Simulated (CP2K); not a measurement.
**C2H5BNO− (SMILES C[BH-](O)C#N), step by step**

We compute a structure relaxation (GFN1-xTB), then molecular dynamics (GFN1-xTB) of C2H5BNO−. 

The results are computed with CP2K 2026.2.

2 further runs of the same task are left out: 2 set aside as unsound or not needed.

**1. The system as given**

The species is C2H5BNO− (10 atoms), meant as a singlet with charge -1. As SMILES, `C[BH-](O)C#N`. The shape is that of a GFN2-xTB optimisation. This is one conformer, not always the lowest. The run starts from this shape.

Bond lengths: C1–B2 1.644 Å, B2–O3 1.513 Å, B2–C4 1.578 Å, C4–N5 1.157 Å, C1–H6 1.091 Å, C1–H7 1.093 Å, C1–H8 1.091 Å, B2–H9 1.237 Å, O3–H10 0.956 Å. Some angles: C1–B2–O3 109.2°, C1–B2–C4 109.3°, O3–B2–C4 109.7°, B2–C4–N5 176.9°, C1–B2–H9 111.3°, O3–B2–H9 110.8°, C4–B2–H9 106.6°, B2–C1–H6 111.7°, B2–C1–H7 111.5°, B2–C1–H8 111.2°.

**2. A geometry optimisation at GFN1-xTB (run 1)**

Input file run.inp:

```
&GLOBAL
  PROJECT run
  RUN_TYPE GEO_OPT
  PRINT_LEVEL LOW
&END
&FORCE_EVAL
  METHOD Quickstep
  &DFT
    CHARGE -1
    MULTIPLICITY 1
    ! Quickstep
    &QS
      METHOD XTB
      EPS_DEFAULT 1.0E-10
      &XTB
        GFN_TYPE 1
        CHECK_ATOMIC_CHARGES F
      &END
    &END
    &POISSON
      PERIODIC NONE
      POISSON_SOLVER ANALYTIC
    &END
    ! SCF settings
    &SCF
      SCF_GUESS ATOMIC
      EPS_SCF 1.0E-07
      MAX_SCF 150
      ADDED_MOS 8
      &DIAGONALIZATION
        ALGORITHM STANDARD
      &END
      &MIXING
        METHOD DIRECT_P_MIXING
        ALPHA 0.4
      &END
      &SMEAR ON
        METHOD FERMI_DIRAC
        ELECTRONIC_TEMPERATURE [K] 300
      &END
    &END
    &PRINT
      &MOMENTS
        PERIODIC F
        REFERENCE COM
        MAX_MOMENT 1
      &END
      &MULLIKEN OFF
      &END
      &HIRSHFELD OFF
      &END
    &END
  &END
  &SUBSYS
    &CELL
      ABC [angstrom] 19.9 19.7 18.9
      PERIODIC NONE
    &END
    &COORD
      C      9.015100     8.671460    10.018500
      B     10.002310     9.975800     9.858600
      O     11.376290     9.509600     9.429860
      C      9.407780    10.950690     8.769320
      N      9.014750    11.707930     7.988140
      H      8.946430     8.101500     9.091270
      H      8.000930     8.967750    10.297880
      H      9.381950     7.992070    10.788870
      H     10.066700    10.621160    10.911860
      H     11.899070    10.291940     9.260300
    &END
  &END
&END
! ionic moves
&MOTION
  &GEO_OPT
    OPTIMIZER LBFGS
    MAX_ITER 100
    MAX_FORCE 4.5E-04
    RMS_FORCE 3.0E-04
  &END
  ! extra output
  &PRINT
    &TRAJECTORY
      &EACH
        GEO_OPT 1
      &END
    &END
    &FORCES ON
      &EACH
        GEO_OPT 1
      &END
    &END
    &RESTART OFF
    &END
    &RESTART_HISTORY OFF
    &END
  &END
&END
```

Started as:

```sh
OMP_NUM_THREADS=1 cp2k.psmp -i run.inp > run.out 2>&1
```

What it wrote:

```text
CP2K| version string:                                       CP2K version 2026.2
[...]
 GLOBAL| Method name                                                        CP2K
[...]
 GLOBAL| Run type                                                        GEO_OPT
[...]
                             - Atoms:                                         10
[...]
                             - Spherical basis functions:                     30
[...]
 Number of electrons:                                                         28
[...]
     1 P_Mix/Diag. 0.40E+00    0.0     0.88926812       -16.2969156217 -1.63E+01
[...]
  *** SCF run converged in    16 steps ***
[...]
 ENERGY| Total FORCE_EVAL ( QS ) energy [hartree]            -16.459828683935392
[...]
 OPT| Step number                                                              1
[...]
 OPT| Total energy [hartree]                                      -16.4599924705
[...]
 OPT| Step number                                                             18
[...]
 OPT| Total energy [hartree]                                      -16.4601994871
[...]
 OPT| Step number                                                             19
[...]
 OPT| Total energy [hartree]                                      -16.4602008700
[...]
 ***                    GEOMETRY OPTIMIZATION COMPLETED                      ***
[...]
     8 DIIS/Diag.  0.17E-07    0.0     0.00000006       -16.4602008700 -9.59E-14
  *** SCF run converged in     8 steps ***
[...]
  Fermi energy:                                                -0.04916495219767
[...]
 TB_DIPOLE| Moment [Debye]          0.29552551       0.01889897      -0.02752404
 TB_DIPOLE| Derivative [a.u.]       0.00000000       0.00000000       0.00000000
 ENERGY| Total FORCE_EVAL ( QS ) energy [hartree]            -16.460200870023552
[...]
```

It took 1.8 s on 1 thread of Intel Xeon Platinum 8259CL at 2.50GHz (Skylake/Cascade Lake), shared host; peak memory 0.2 GiB.

The path in brief:

```csv
step,energy from the first frame kept (eV),largest force (eV/Å)
1,0.0000,0.2036
2,-0.0015,0.1044
3,-0.0023,0.0838
4,-0.0028,0.2802
5,-0.0033,0.1057
6,-0.0034,0.0647
7,-0.0037,0.0475
8,-0.0041,0.0543
9,-0.0045,0.0780
10,-0.0048,0.1023
11,-0.0050,0.0807
12,-0.0052,0.0546
13,-0.0052,0.0322
14,-0.0053,0.0203
15,-0.0054,0.0210
16,-0.0055,0.0281
17,-0.0056,0.0516
18,-0.0056,0.0228
19,-0.0057,0.0224
20,-0.0057,0.0224
```

After the run. Bond lengths: C1–B2 1.636 Å, B2–O3 1.512 Å, B2–C4 1.595 Å, C4–N5 1.158 Å, C1–H6 1.094 Å, C1–H7 1.094 Å, C1–H8 1.093 Å, B2–H9 1.241 Å, O3–H10 0.959 Å. Some angles: C1–B2–O3 108.9°, C1–B2–C4 110.1°, O3–B2–C4 109.9°, B2–C4–N5 176.5°, C1–B2–H9 110.8°, O3–B2–H9 111.1°, C4–B2–H9 106.0°, B2–C1–H6 111.9°, B2–C1–H7 111.4°, B2–C1–H8 110.6°.

**3. A short trajectory at GFN1-xTB (LANGEVIN dynamics) (run 2)**

Input file qs.inp:

```
&FORCE_EVAL
 METHOD QS
 &DFT
  CHARGE -1
  MULTIPLICITY 1
  &QS
   METHOD XTB
   EPS_DEFAULT 1.0E-10
   &XTB
    GFN_TYPE 1
    CHECK_ATOMIC_CHARGES F
   &END
  &END
  &POISSON
   PERIODIC NONE
   POISSON_SOLVER ANALYTIC
  &END
  &SCF
   SCF_GUESS ATOMIC
   EPS_SCF 1.0E-07
   MAX_SCF 150
   ADDED_MOS 8
   &DIAGONALIZATION
    ALGORITHM STANDARD
   &END
   &MIXING
    METHOD DIRECT_P_MIXING
    ALPHA 0.4
   &END
   &SMEAR ON
    METHOD FERMI_DIRAC
    ELECTRONIC_TEMPERATURE [K] 300
   &END
  &END
  # extra output
  &PRINT
   &MOMENTS
    PERIODIC F
    REFERENCE COM
    MAX_MOMENT 1
   &END
   &MULLIKEN OFF
   &END
   &HIRSHFELD OFF
   &END
  &END
 &END
 &SUBSYS
  # box in angstrom
  &CELL
   ABC [angstrom] 19.9 19.7 18.9
   PERIODIC NONE
  &END
  &COORD
   C      9.012513     8.659496    10.008507
   B      9.991486     9.961276     9.855063
   O     11.373076     9.490028     9.460963
   C      9.417207    10.951385     8.743844
   N      8.982334    11.715154     7.989449
   H      8.945932     8.087607     9.078387
   H      7.997009     8.955212    10.288143
   H      9.386702     7.984846    10.783375
   H     10.025210    10.613680    10.910551
   H     11.902991    10.249900     9.214458
  &END
 &END
&END
&MOTION
 &MD
  ENSEMBLE LANGEVIN
  STEPS 30
  TIMESTEP 0.25
  TEMPERATURE 300
  &LANGEVIN
   GAMMA 0.01
  &END
 &END
 &PRINT
  &TRAJECTORY
   &EACH
    MD 1
   &END
  &END
  &FORCES ON
   &EACH
    MD 1
   &END
  &END
  &RESTART OFF
  &END
  &RESTART_HISTORY OFF
  &END
 &END
&END
&GLOBAL
 PROJECT_NAME qs
 RUN_TYPE MD
 PRINT_LEVEL LOW
 SEED 5177
&END
```

Started as:

```sh
OMP_NUM_THREADS=1 cp2k.psmp -i qs.inp > qs.out 2>&1
```

What it wrote:

```text
CP2K| version string:                                       CP2K version 2026.2
[...]
 GLOBAL| Method name                                                        CP2K
[...]
 GLOBAL| Run type                                                             MD
[...]
                             - Atoms:                                         10
[...]
                             - Spherical basis functions:                     30
[...]
 Number of electrons:                                                         28
[...]
     1 P_Mix/Diag. 0.40E+00    0.0     0.88285051       -16.2977505393 -1.63E+01
[...]
  *** SCF run converged in    16 steps ***
[...]
 ENERGY| Total FORCE_EVAL ( QS ) energy [hartree]            -16.460200868519170
[...]
 MD| Step number                                                               1
[...]
     8 DIIS/Diag.  0.25E-07    0.0     0.00000006       -16.4552444648 -2.03E-13
  *** SCF run converged in     8 steps ***
[...]
  Fermi energy:                                                -0.05060405118055
[...]
 TB_DIPOLE| Moment [Debye]          0.04904489       0.24034226      -0.05440361
 TB_DIPOLE| Derivative [a.u.]      -0.00007793       0.00016748       0.00014424
 ENERGY| Total FORCE_EVAL ( QS ) energy [hartree]            -16.455244464838643
[...]
 MD| Temperature [K]                             175.324632           203.275833
[...]
```

Wall time 2.2 s (1 thread of Intel Xeon Platinum 8259CL at 2.50GHz (Skylake/Cascade Lake), shared host); peak memory 0.2 GiB.

The path in brief:

```csv
step,potential energy change (eV),largest force (eV/Å),temperature (K)
0,0.0000,0.0224,300
2,0.0061,0.3481,290
4,0.0219,0.6772,260
6,0.0439,0.9443,272
8,0.0662,1.1870,243
10,0.0846,1.3689,227
12,0.1004,1.4967,214
14,0.1153,1.5433,204
16,0.1309,1.5043,197
18,0.1432,1.3998,178
20,0.1533,1.2627,164
22,0.1596,1.1066,151
24,0.1610,1.0632,133
26,0.1577,1.1501,151
28,0.1480,1.1732,163
30,0.1349,1.1643,175
```

**4. Summary of results**

| quantity | value |
| --- | --- |
| run 1, GFN1-xTB: total energy at the end | -16.46020 Eh |
| run 1, GFN1-xTB: dispersion energy | -7.51 kJ/mol |
| run 2, GFN1-xTB: potential energy of the last frame | -16.45524 Eh |

In words: The optimisation (run 1, GFN1-xTB) took 19 steps and changed the energy by -0.010 eV. The run spans only 8 fs, so it is not equilibrated: the temperature averages 164 K over its second half, against 300 K at the start, as kinetic energy flows into the vibrations of a start near a minimum.
